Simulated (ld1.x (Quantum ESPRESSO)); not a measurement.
# Zinc: generating and testing a PAW potential, part 2 of 2

Aim: build the potential from the settings below, then test how well it stands in for the atom: other configurations, scattering, ghost states and the plane-wave cutoff that it needs.

ld1.x (Quantum ESPRESSO) 7.5; PBE, scalar-relativistic. Step numbers count through all parts.

## 3. Configuration tests

The input, Zn.test.in:

```
 &input
   title='Zn', zed=30., rel=1, dft='PBE', iswitch=2,
   config='[Ar] 3d10 4s2 4p0'
 /
 &test
   file_pseudo='Zn.UPF', nconf=8,
   configts(1)='3s2 3p6 3d10 4s2 4p0',
   configts(2)='3s2 3p6 3d10 4s1 4p0',
   configts(3)='3s2 3p6 3d10 4s0 4p0',
   configts(4)='3s2 3p6 3d9 4s0 4p0',
   configts(5)='3s2 3p6 3d9 4s2 4p0',
   configts(6)='3s2 3p6 3d10 4s0 4p2',
   configts(7)='3s2 3p6 3d8 4s0 4p0',
   configts(8)='3s2 3p6 3d10 4s1 4p1'
 /
```

Run with:

```bash
$ ld1.x < Zn.test.in > Zn.test.out
```

Zn.test.out, the pseudopotential blocks, each with the warnings that came before it:

```text
     ---------------------- Testing the pseudopotential ----------------------

     Zn
     scalar relativistic calculation

     atomic number is 30.00   valence charge is 20.00
     dft =SLA  PW   PBX  PBC   lsd =0 sic =0 latt =0  beta=0.20 tr2=1.0E-14
     mesh =1201 r(mesh) =  99.36527 xmin = -7.00 dx = 0.01250

     n l     nl             e AE (Ry)        e PS (Ry)    De AE-PS (Ry)
     1 0     3S   1( 2.00)       -9.49837       -9.49830       -0.00007
     2 1     3P   1( 6.00)       -6.12995       -6.12989       -0.00006
     3 2     3D   1(10.00)       -0.74529       -0.74524       -0.00004
     2 0     4S   1( 2.00)       -0.43941       -0.43940       -0.00001
     3 1     4P   1( 0.00)       -0.08200       -0.08199       -0.00001

     eps = 2.0E-15  iter =  9

     Etot =   -3592.040867 Ry,   -1796.020433 Ha,  -48872.205716 eV
     Etotps =  -549.860729 Ry,    -274.930365 Ha,   -7481.236346 eV

     Ekin =     502.496286 Ry,     251.248143 Ha,    6836.810265 eV
     Encl =   -1311.986773 Ry,    -655.993386 Ha,  -17850.489410 eV
     Ehrt =     402.656069 Ry,     201.328035 Ha,    5478.414915 eV
     Ecxc =    -143.026312 Ry,     -71.513156 Ha,   -1945.972115 eV
     (Ecc =     -48.502095 Ry,     -24.251048 Ha,    -659.904626 eV)

     ---------------------- End of pseudopotential test ----------------------

     ---------------------- Testing the pseudopotential ----------------------

     Zn
     scalar relativistic calculation

     atomic number is 30.00   valence charge is 20.00
     dft =SLA  PW   PBX  PBC   lsd =0 sic =0 latt =0  beta=0.20 tr2=1.0E-14
     mesh =1201 r(mesh) =  99.36527 xmin = -7.00 dx = 0.01250

     n l     nl             e AE (Ry)        e PS (Ry)    De AE-PS (Ry)
     1 0     3S   1( 2.00)      -10.20896      -10.21739        0.00844  !
     2 1     3P   1( 6.00)       -6.84159       -6.84626        0.00467
     3 2     3D   1(10.00)       -1.45234       -1.45566        0.00332
     2 0     4S   1( 1.00)       -1.02881       -1.02472       -0.00409
     3 1     4P   1( 0.00)       -0.57164       -0.57365        0.00201

     eps = 3.6E-15  iter = 15

     Etot =   -3591.314101 Ry,   -1795.657050 Ha,  -48862.317563 eV
     Etotps =  -549.135540 Ry,    -274.567770 Ha,   -7471.369636 eV
     dEtot_ae =       0.726766 Ry
     dEtot_ps =       0.725190 Ry,   Delta E=       0.001576 Ry

     Ekin =     501.076145 Ry,     250.538072 Ha,    6817.488259 eV
     Encl =   -1296.401228 Ry,    -648.200614 Ha,  -17638.437271 eV
     Ehrt =     388.806617 Ry,     194.403309 Ha,    5289.983517 eV
     Ecxc =    -142.617074 Ry,     -71.308537 Ha,   -1940.404141 eV
     (Ecc =     -48.502095 Ry,     -24.251048 Ha,    -659.904626 eV)

     ---------------------- End of pseudopotential test ----------------------

     ---------------------- Testing the pseudopotential ----------------------

     Zn
     scalar relativistic calculation

     atomic number is 30.00   valence charge is 20.00
     dft =SLA  PW   PBX  PBC   lsd =0 sic =0 latt =0  beta=0.20 tr2=1.0E-14
     mesh =1201 r(mesh) =  99.36527 xmin = -7.00 dx = 0.01250

     n l     nl             e AE (Ry)        e PS (Ry)    De AE-PS (Ry)
     1 0     3S   1( 2.00)      -11.03312      -11.05074        0.01762  !
     2 1     3P   1( 6.00)       -7.66650       -7.67311        0.00661  !
     3 2     3D   1(10.00)       -2.26787       -2.27168        0.00381
     2 0     4S   1( 0.00)       -1.69262       -1.68116       -0.01145  !
     3 1     4P   1( 0.00)       -1.15083       -1.15534        0.00451

     eps = 6.1E-16  iter = 13

     Etot =   -3589.958585 Ry,   -1794.979293 Ha,  -48843.874834 eV
     Etotps =  -547.787566 Ry,    -273.893783 Ha,   -7453.029523 eV
     dEtot_ae =       2.082281 Ry
     dEtot_ps =       2.073163 Ry,   Delta E=       0.009118 Ry

     Ekin =     498.988161 Ry,     249.494081 Ha,    6789.079791 eV
     Encl =   -1278.153580 Ry,    -639.076790 Ha,  -17390.165373 eV
     Ehrt =     373.556635 Ry,     186.778317 Ha,    5082.496938 eV
     Ecxc =    -142.178782 Ry,     -71.089391 Ha,   -1934.440878 eV
     (Ecc =     -48.502095 Ry,     -24.251048 Ha,    -659.904626 eV)

     ---------------------- End of pseudopotential test ----------------------

     Warning: n=3, l=2 expected 0 nodes, found 1
     ---------------------- Testing the pseudopotential ----------------------

     Zn
     scalar relativistic calculation

     atomic number is 30.00   valence charge is 20.00
     dft =SLA  PW   PBX  PBC   lsd =0 sic =0 latt =0  beta=0.20 tr2=1.0E-14
     mesh =1201 r(mesh) =  99.36527 xmin = -7.00 dx = 0.01250

     n l     nl             e AE (Ry)        e PS (Ry)    De AE-PS (Ry)
     1 0     3S   1( 2.00)      -12.57409      -12.58707        0.01298  !
     2 1     3P   1( 6.00)       -9.19206       -9.19680        0.00473
     3 2     3D   1( 9.00)       -3.72772       -3.73010        0.00238
     2 0     4S   1( 0.00)       -2.61361       -2.60332       -0.01029  !
     3 1     4P   1( 0.00)       -1.95828       -1.96548        0.00720  !

     eps = 6.0E-15  iter = 17

     Etot =   -3586.979404 Ry,   -1793.489702 Ha,  -48803.341013 eV
     Etotps =  -544.805015 Ry,    -272.402508 Ha,   -7412.449853 eV
     dEtot_ae =       5.061462 Ry
     dEtot_ps =       5.055714 Ry,   Delta E=       0.005748 Ry

     Ekin =     496.442818 Ry,     248.221409 Ha,    6754.448638 eV
     Encl =   -1247.526419 Ry,    -623.763209 Ha,  -16973.461617 eV
     Ehrt =     347.071332 Ry,     173.535666 Ha,    4722.146035 eV
     Ecxc =    -140.792747 Ry,     -70.396373 Ha,   -1915.582909 eV
     (Ecc =     -48.502095 Ry,     -24.251048 Ha,    -659.904626 eV)

     ---------------------- End of pseudopotential test ----------------------

     ---------------------- Testing the pseudopotential ----------------------

     Zn
     scalar relativistic calculation

     atomic number is 30.00   valence charge is 20.00
     dft =SLA  PW   PBX  PBC   lsd =0 sic =0 latt =0  beta=0.20 tr2=1.0E-14
     mesh =1201 r(mesh) =  99.36527 xmin = -7.00 dx = 0.01250

     n l     nl             e AE (Ry)        e PS (Ry)    De AE-PS (Ry)
     1 0     3S   1( 2.00)      -10.75763      -10.72965       -0.02798  !
     2 1     3P   1( 6.00)       -7.37658       -7.35262       -0.02396  !
     3 2     3D   1( 9.00)       -1.93404       -1.91473       -0.01931  !
     2 0     4S   1( 2.00)       -1.16804       -1.18074        0.01270  !
     3 1     4P   1( 0.00)       -0.65977       -0.64962       -0.01015  !

     eps = 4.5E-15  iter = 25

     Etot =   -3590.725187 Ry,   -1795.362593 Ha,  -48854.304978 eV
     Etotps =  -548.553002 Ry,    -274.276501 Ha,   -7463.443811 eV
     dEtot_ae =       1.315680 Ry
     dEtot_ps =       1.307727 Ry,   Delta E=       0.007953 Ry

     Ekin =     503.515745 Ry,     251.757873 Ha,    6850.680711 eV
     Encl =   -1290.146972 Ry,    -645.073486 Ha,  -17553.343788 eV
     Ehrt =     379.943079 Ry,     189.971539 Ha,    5169.388932 eV
     Ecxc =    -141.864854 Ry,     -70.932427 Ha,   -1930.169666 eV
     (Ecc =     -48.502095 Ry,     -24.251048 Ha,    -659.904626 eV)

     ---------------------- End of pseudopotential test ----------------------

     ---------------------- Testing the pseudopotential ----------------------

     Zn
     scalar relativistic calculation

     atomic number is 30.00   valence charge is 20.00
     dft =SLA  PW   PBX  PBC   lsd =0 sic =0 latt =0  beta=0.20 tr2=1.0E-14
     mesh =1201 r(mesh) =  99.36527 xmin = -7.00 dx = 0.01250

     n l     nl             e AE (Ry)        e PS (Ry)    De AE-PS (Ry)
     1 0     3S   1( 2.00)       -9.80112       -9.81788        0.01676  !
     2 1     3P   1( 6.00)       -6.43349       -6.43564        0.00215
     3 2     3D   1(10.00)       -1.04121       -1.04023       -0.00097
     2 0     4S   1( 0.00)       -0.62419       -0.61059       -0.01360  !
     3 1     4P   1( 2.00)       -0.21038       -0.21072        0.00034

     eps = 3.8E-15  iter = 20

     Etot =   -3591.264871 Ry,   -1795.632436 Ha,  -48861.647761 eV
     Etotps =  -549.098467 Ry,    -274.549233 Ha,   -7470.865232 eV
     dEtot_ae =       0.775995 Ry
     dEtot_ps =       0.762263 Ry,   Delta E=       0.013733 Ry

     Ekin =     500.089563 Ry,     250.044782 Ha,    6804.065129 eV
     Encl =   -1303.194849 Ry,    -651.597424 Ha,  -17730.869192 eV
     Ehrt =     396.828532 Ry,     198.414266 Ha,    5399.127223 eV
     Ecxc =    -142.821713 Ry,     -71.410856 Ha,   -1943.188393 eV
     (Ecc =     -48.502095 Ry,     -24.251048 Ha,    -659.904626 eV)

     ---------------------- End of pseudopotential test ----------------------

     ---------------------- Testing the pseudopotential ----------------------

     Zn
     scalar relativistic calculation

     atomic number is 30.00   valence charge is 20.00
     dft =SLA  PW   PBX  PBC   lsd =0 sic =0 latt =0  beta=0.20 tr2=1.0E-14
     mesh =1201 r(mesh) =  99.36527 xmin = -7.00 dx = 0.01250

     n l     nl             e AE (Ry)        e PS (Ry)    De AE-PS (Ry)
     1 0     3S   1( 2.00)      -14.31628      -14.32679        0.01050  !
     2 1     3P   1( 6.00)      -10.91508      -10.91880        0.00372
     3 2     3D   1( 8.00)       -5.39104       -5.39259        0.00154
     2 0     4S   1( 0.00)       -3.64200       -3.63839       -0.00361
     3 1     4P   1( 0.00)       -2.88474       -2.89628        0.01155  !

     eps = 9.6E-15  iter = 17

     Etot =   -3582.436132 Ry,   -1791.218066 Ha,  -48741.526649 eV
     Etotps =  -540.259482 Ry,    -270.129741 Ha,   -7350.604712 eV
     dEtot_ae =       9.604734 Ry
     dEtot_ps =       9.601248 Ry,   Delta E=       0.003486 Ry

     Ekin =     491.972415 Ry,     245.986207 Ha,    6693.625703 eV
     Encl =   -1211.733103 Ry,    -605.866551 Ha,  -16486.468746 eV
     Ehrt =     318.631524 Ry,     159.315762 Ha,    4335.202739 eV
     Ecxc =    -139.130318 Ry,     -69.565159 Ha,   -1892.964409 eV
     (Ecc =     -48.502095 Ry,     -24.251048 Ha,    -659.904626 eV)

     ---------------------- End of pseudopotential test ----------------------

     ---------------------- Testing the pseudopotential ----------------------

     Zn
     scalar relativistic calculation

     atomic number is 30.00   valence charge is 20.00
     dft =SLA  PW   PBX  PBC   lsd =0 sic =0 latt =0  beta=0.20 tr2=1.0E-14
     mesh =1201 r(mesh) =  99.36527 xmin = -7.00 dx = 0.01250

     n l     nl             e AE (Ry)        e PS (Ry)    De AE-PS (Ry)
     1 0     3S   1( 2.00)       -9.66343       -9.67388        0.01045  !
     2 1     3P   1( 6.00)       -6.29548       -6.30019        0.00470
     3 2     3D   1(10.00)       -0.90727       -0.91015        0.00288
     2 0     4S   1( 1.00)       -0.54398       -0.53813       -0.00585  !
     3 1     4P   1( 1.00)       -0.15440       -0.15545        0.00105

     eps = 9.2E-15  iter = 17

     Etot =   -3591.667036 Ry,   -1795.833518 Ha,  -48867.119490 eV
     Etotps =  -549.490146 Ry,    -274.745073 Ha,   -7476.194295 eV
     dEtot_ae =       0.373831 Ry
     dEtot_ps =       0.370584 Ry,   Delta E=       0.003247 Ry

     Ekin =     501.175633 Ry,     250.587816 Ha,    6818.841861 eV
     Encl =   -1307.152224 Ry,    -653.576112 Ha,  -17784.712025 eV
     Ehrt =     399.391517 Ry,     199.695758 Ha,    5433.998413 eV
     Ecxc =    -142.905071 Ry,     -71.452536 Ha,   -1944.322545 eV
     (Ecc =     -48.502095 Ry,     -24.251048 Ha,    -659.904626 eV)

     ---------------------- End of pseudopotential test ----------------------
```

Energies count from the reference configuration 3s2 3p6 3d10 4s2 4p0; the error is all-electron less pseudo. A star marks tests that logged a warning.

```tsv
valence configuration	charge	ΔE all-electron (eV)	error AE − PS (meV)
3s2 3p6 3d10 4s1 4p0	+1	9.888	+21
3s2 3p6 3d10 4s0 4p0	+2	28.331	+124
3s2 3p6 3d9 4s0 4p0 *	+3	68.865	+78
3s2 3p6 3d9 4s2 4p0	+1	17.901	+108
3s2 3p6 3d10 4s0 4p2	0	10.558	+187
3s2 3p6 3d8 4s0 4p0	+4	130.679	+47
3s2 3p6 3d10 4s1 4p1	0	5.086	+44
```

## 4. Logarithmic derivatives

Taken from the files of the generation run. The phase is arctan(r·u′/u) with u = r·R, unwrapped, with energies in Ry. A pole is an energy at which the radial function vanishes at the test radius. The pseudo phase is shifted by a multiple of π to meet the all-electron one at the reference energy. Levels narrower than the energy grid can be missing from the poles. Left out: s, where the overlap operator is not positive , so their phases aren't trusted. The last column is the largest difference on the grid between −1 and +1 Ry.

| channel | radius (bohr) | reference (Ry) | poles AE | poles PS | window around the reference with phases within 0.05 rad (Ry) | largest difference near zero (rad) |
| --- | --- | --- | --- | --- | --- | --- |
| p | 1.41 | -0.08 | -5.53 | -5.53 | the whole range | 0.000 |
| d | 1.41 | -0.75 | 0.34 | 0.34 | the whole range | 0.000 |

Phases (rad) along the scan:

| E (Ry) | p AE | p PS | d AE | d PS |
| --- | --- | --- | --- | --- |
| -11.00 | 1.317 | 1.316 | 1.359 | 1.359 |
| -10.52 | 1.306 | 1.305 | 1.354 | 1.354 |
| -10.04 | 1.292 | 1.292 | 1.349 | 1.349 |
| -9.56 | 1.276 | 1.276 | 1.344 | 1.343 |
| -9.08 | 1.255 | 1.254 | 1.337 | 1.337 |
| -8.60 | 1.225 | 1.225 | 1.331 | 1.331 |
| -8.12 | 1.181 | 1.180 | 1.324 | 1.323 |
| -7.64 | 1.103 | 1.102 | 1.315 | 1.315 |
| -7.16 | 0.922 | 0.921 | 1.306 | 1.306 |
| -6.68 | 0.194 | 0.192 | 1.296 | 1.296 |
| -6.20 | -1.173 | -1.173 | 1.285 | 1.285 |
| -5.72 | -1.514 | -1.514 | 1.272 | 1.271 |
| -5.24 | -1.631 | -1.631 | 1.256 | 1.256 |
| -4.76 | -1.692 | -1.692 | 1.237 | 1.237 |
| -4.28 | -1.733 | -1.733 | 1.213 | 1.213 |
| -3.80 | -1.763 | -1.764 | 1.183 | 1.183 |
| -3.32 | -1.790 | -1.790 | 1.142 | 1.142 |
| -2.84 | -1.813 | -1.813 | 1.083 | 1.083 |
| -2.36 | -1.836 | -1.837 | 0.986 | 0.986 |
| -1.88 | -1.860 | -1.860 | 0.797 | 0.797 |
| -1.40 | -1.884 | -1.884 | 0.326 | 0.325 |
| -0.92 | -1.911 | -1.911 | -0.659 | -0.659 |
| -0.44 | -1.941 | -1.941 | -1.258 | -1.258 |
| 0.04 | -1.975 | -1.975 | -1.490 | -1.490 |
| 0.52 | -2.015 | -2.015 | -1.607 | -1.607 |
| 1.00 | -2.062 | -2.062 | -1.682 | -1.682 |
| 1.48 | -2.121 | -2.121 | -1.737 | -1.737 |
| 1.96 | -2.194 | -2.195 | -1.784 | -1.784 |
| 2.44 | -2.289 | -2.291 | -1.827 | -1.827 |
| 2.92 | -2.414 | -2.419 | -1.869 | -1.869 |
| 3.40 | -2.582 | -2.591 | -1.915 | -1.915 |
| 3.88 | -2.804 | -2.819 | -1.966 | -1.966 |
| 4.36 | -3.080 | -3.103 | -2.025 | -2.025 |
| 4.84 | -3.380 | -3.411 | -2.099 | -2.099 |

## 5. Cutoff and ghost test in a Bessel basis

This step uses the generator's waves and projectors in a separate script. Basis: spherical Bessel functions vanishing at 20 bohr, q² up to the cutoff; potential fixed at the reference.

No cutoffs are read. The overlap operator is not positive in s (lowest eigenvalue -0.161), so the test is not defined there. The ghost test is not conclusive.

## 6. Outcome

What follows sums up all 2 parts.

```
                                                quantity                               value
                                                 cutoffs                      not determined
                                            bound ghosts                      not determined
                            largest test error (AE − PS)  +187 meV, for 3s2 3p6 3d10 4s0 4p2
largest phase difference near zero energy, channels read                           0.000 rad
         lowest eigenvalue of the overlap (Bessel basis)                          -0.161 (s)
               density cutoff estimated by the generator                              412 Ry
```

The overlap operator is not positive definite in s, so a plane-wave run would break down once the basis is large enough. By total energies transferability is poor: the largest error is 187 meV on 10.6 eV, for 3s2 3p6 3d10 4s0 4p2. No cutoffs are read. Ghosts could not be judged. Near zero energy the phases of the channels with partial waves that could be evaluated agree within 0.001 rad. All of this concerns the isolated atom, not yet a solid.

Run time: the calculation behind this took 1.7 s on one thread of Arm Neoverse V2. The machine was shared, so the time is rough.
